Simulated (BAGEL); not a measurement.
**CH3ClGeO (SMILES C[O][Ge][Cl]): HF/3-21G (density fitting with qzvpp-jkfit)**

What is the vertical ionisation energy of CH3ClGeO at HF/3-21G (density fitting with qzvpp-jkfit)? 

The calculation is run with BAGEL 1.2.2.

7 further runs of the same task are left out: 4 that didn't finish, 3 set aside as unsound or not needed. Runs told in other sessions of the task aren't counted.

## Step 1: The structure to begin with

CH3ClGeO has 7 atoms, charge 0, and is taken as a singlet. As SMILES, `C[O][Ge][Cl]`. The coordinates come from a PBE0-D4/def2-TZVP relaxation. This is one conformer, not always the lowest.

Bond lengths: C1–O2 1.410 Å, O2–Ge3 1.762 Å, Ge3–Cl4 2.215 Å, C1–H5 1.093 Å, C1–H6 1.093 Å, C1–H7 1.093 Å. Angles: C1–O2–Ge3 132.6°, O2–Ge3–Cl4 101.4°, O2–C1–H5 109.0°, O2–C1–H6 112.0°, O2–C1–H7 109.0°, H5–C1–H6 109.1°, H5–C1–H7 108.5°, H6–C1–H7 109.1°.

## Step 2: A single-point energy at HF/3-21G (density fitting with qzvpp-jkfit)

calc.json reads:

```json
{ "bagel" : [

{
  "title" : "molecule",
  "basis" : "3-21g",
  "df_basis" : "qzvpp-jkfit",
  "angstrom" : true,
  "geometry" : [
    { "atom" : "C", "xyz" : [    0.468700,    0.718500,    0.017500 ] },
    { "atom" : "O", "xyz" : [    0.565100,   -0.523300,    0.678800 ] },
    { "atom" : "Ge", "xyz" : [   -0.402500,   -1.994100,    0.600000 ] },
    { "atom" : "Cl", "xyz" : [   -1.938300,   -1.427200,   -0.891800 ] },
    { "atom" : "H", "xyz" : [    0.355300,    1.510300,    0.762500 ] },
    { "atom" : "H", "xyz" : [   -0.378700,    0.750900,   -0.671800 ] },
    { "atom" : "H", "xyz" : [    1.391600,    0.896800,   -0.540700 ] }
  ]
},
{ "title" : "hf" },
{ "title" : "print", "file" : "orbitals.molden", "orbitals" : true }

]}
```

The run is started by

```console
$ BAGEL_NUM_THREADS=1 BAGEL calc.json > calc.out
```

The program printed:

```text
* using 1 threads per process

  ===============================================================
  ===============================================================

  *** Geometry ***

  { "atom" : "C", "xyz" : [      0.885715,      1.357768,      0.033070 ] },
  { "atom" : "O", "xyz" : [      1.067884,     -0.988894,      1.282746 ] },
  { "atom" : "Ge", "xyz" : [     -0.760615,     -3.768303,      1.133836 ] },
  { "atom" : "Cl", "xyz" : [     -3.662856,     -2.697017,     -1.685258 ] },
  { "atom" : "H", "xyz" : [      0.671420,      2.854053,      1.440916 ] },
  { "atom" : "H", "xyz" : [     -0.715639,      1.418995,     -1.269518 ] },
  { "atom" : "H", "xyz" : [      2.629743,      1.694706,     -1.021775 ] },

  Number of auxiliary basis functions:      600

  Since a DF basis is specified, we compute 2- and 3-index integrals:
    o Being stored without compression. Storage requirement is 0.017 GB

  Number of basis functions:       59
  Number of electrons      :       66

    * METHOD: MOLECULE                             0.27

  *** RHF ***

  === Nuclear Repulsion ===
   337.7652627443

      * DIIS with orbital gradients will be used.

  === RHF iteration (3-21g) ===
      0      -2636.43882535          0.01885341           0.08
      1      -2636.51437136          0.01411066           0.08
      2      -2636.56158804          0.00127863           0.08
      3      -2636.56248116          0.00041662           0.08
      4      -2636.56262237          0.00010083           0.08
      5      -2636.56263639          0.00002385           0.08
      6      -2636.56263710          0.00000629           0.08
      7      -2636.56263715          0.00000144           0.08
      8      -2636.56263715          0.00000047           0.08
      9      -2636.56263715          0.00000017           0.08
     10      -2636.56263715          0.00000004           0.08
     11      -2636.56263715          0.00000001           0.07
     12      -2636.56263715          0.00000000           0.08
    * SCF iteration converged.

    * Permanent dipole moment:
           (   -0.715066,    -0.147419,    -0.501231) a.u.

    * METHOD: HF                                   1.20

    * METHOD: PRINT                                0.01

  ===============================================================
```

It took 1.6 s on 1 thread of Arm Neoverse V2, shared host.

## Step 3: The doublet cation, same level

input.json reads:

```json
{ "bagel" : [

{
  "title" : "molecule",
  "basis" : "3-21g",
  "df_basis" : "qzvpp-jkfit",
  "angstrom" : true,
  "geometry" : [
    { "atom" : "C", "xyz" : [       0.468700,       0.718500,       0.017500 ] },
    { "atom" : "O", "xyz" : [       0.565100,      -0.523300,       0.678800 ] },
    { "atom" : "Ge", "xyz" : [      -0.402500,      -1.994100,       0.600000 ] },
    { "atom" : "Cl", "xyz" : [      -1.938300,      -1.427200,      -0.891800 ] },
    { "atom" : "H", "xyz" : [       0.355300,       1.510300,       0.762500 ] },
    { "atom" : "H", "xyz" : [      -0.378700,       0.750900,      -0.671800 ] },
    { "atom" : "H", "xyz" : [       1.391600,       0.896800,      -0.540700 ] }
  ]
},

{
  "title" : "uhf",
  "charge" : 1,
  "nopen" : 1
},

{
  "title" : "print",
  "file" : "orbitals.molden",
  "orbitals" : true
}

]}
```

The run is started by

```console
$ BAGEL_NUM_THREADS=1 BAGEL input.json > input.out
```

The program printed:

```text
* using 1 threads per process

  ===============================================================
  ===============================================================

  *** Geometry ***

  { "atom" : "C", "xyz" : [      0.885715,      1.357768,      0.033070 ] },
  { "atom" : "O", "xyz" : [      1.067884,     -0.988894,      1.282746 ] },
  { "atom" : "Ge", "xyz" : [     -0.760615,     -3.768303,      1.133836 ] },
  { "atom" : "Cl", "xyz" : [     -3.662856,     -2.697017,     -1.685258 ] },
  { "atom" : "H", "xyz" : [      0.671420,      2.854053,      1.440916 ] },
  { "atom" : "H", "xyz" : [     -0.715639,      1.418995,     -1.269518 ] },
  { "atom" : "H", "xyz" : [      2.629743,      1.694706,     -1.021775 ] },

  Number of auxiliary basis functions:      600

  Since a DF basis is specified, we compute 2- and 3-index integrals:
    o Being stored without compression. Storage requirement is 0.017 GB

  Number of basis functions:       59
  Number of electrons      :       66

    * METHOD: MOLECULE                             0.27

  *** Open-shell HF ***

  === Nuclear Repulsion ===
   337.7652627443

      * DIIS with orbital gradients will be used.

  === UHF iteration (3-21g) ===
      0      -2636.05230722          0.03548669           0.15
      1      -2636.15642495          0.02811034           0.14
      2      -2636.18347571          0.02137972           0.15
      3      -2636.21116569          0.00121048           0.14
      4      -2636.21200272          0.00068587           0.14
      5      -2636.21238830          0.00038644           0.15
      6      -2636.21267936          0.00031129           0.15
      7      -2636.21296087          0.00017442           0.15
      8      -2636.21304891          0.00007396           0.15
      9      -2636.21305831          0.00002873           0.14
     10      -2636.21305920          0.00001556           0.14
     11      -2636.21305954          0.00001043           0.15
     12      -2636.21305976          0.00000622           0.14
     13      -2636.21305986          0.00000443           0.14
     14      -2636.21305990          0.00000272           0.14
     15      -2636.21305992          0.00000166           0.15
     16      -2636.21305993          0.00000067           0.14
     17      -2636.21305993          0.00000031           0.14
     18      -2636.21305993          0.00000021           0.14
     19      -2636.21305993          0.00000013           0.14
     20      -2636.21305993          0.00000009           0.14
     21      -2636.21305993          0.00000005           0.14
     22      -2636.21305993          0.00000003           0.14
     23      -2636.21305993          0.00000002           0.14
     24      -2636.21305993          0.00000001           0.15
     25      -2636.21305993          0.00000001           0.15
    * SCF iteration converged.

    * S^2 (UHF) is 0.7853

    * Permanent dipole moment:
           (   -0.393168,     0.690447,    -0.639042) a.u.

    * METHOD: UHF                                  3.90

    * METHOD: PRINT                                0.01

  ===============================================================
```

Wall time 4.5 s (1 thread of Arm Neoverse V2, shared host).

## Step 4: Outcome

At HF/3-21G (density fitting with qzvpp-jkfit):

| quantity | value |
| --- | --- |
| singlet CH3ClGeO: total energy | -2636.56264 Eh |
| singlet CH3ClGeO: dipole moment | 2.25 D |
| singlet CH3ClGeO: HOMO energy | -10.32 eV |
| singlet CH3ClGeO: LUMO energy | 0.66 eV |
| singlet CH3ClGeO: HOMO–LUMO gap | 10.98 eV |
| doublet cation: total energy | -2636.21306 Eh |
| doublet cation: ⟨S²⟩ | 0.785 |
| vertical ionisation energy (to the doublet cation) | 9.512 eV |

In words: The vertical ionisation energy comes to 9.51 eV (918 kJ/mol). −ε(HOMO) before ionisation, 10.32 eV, is 0.81 eV above this ionisation energy.
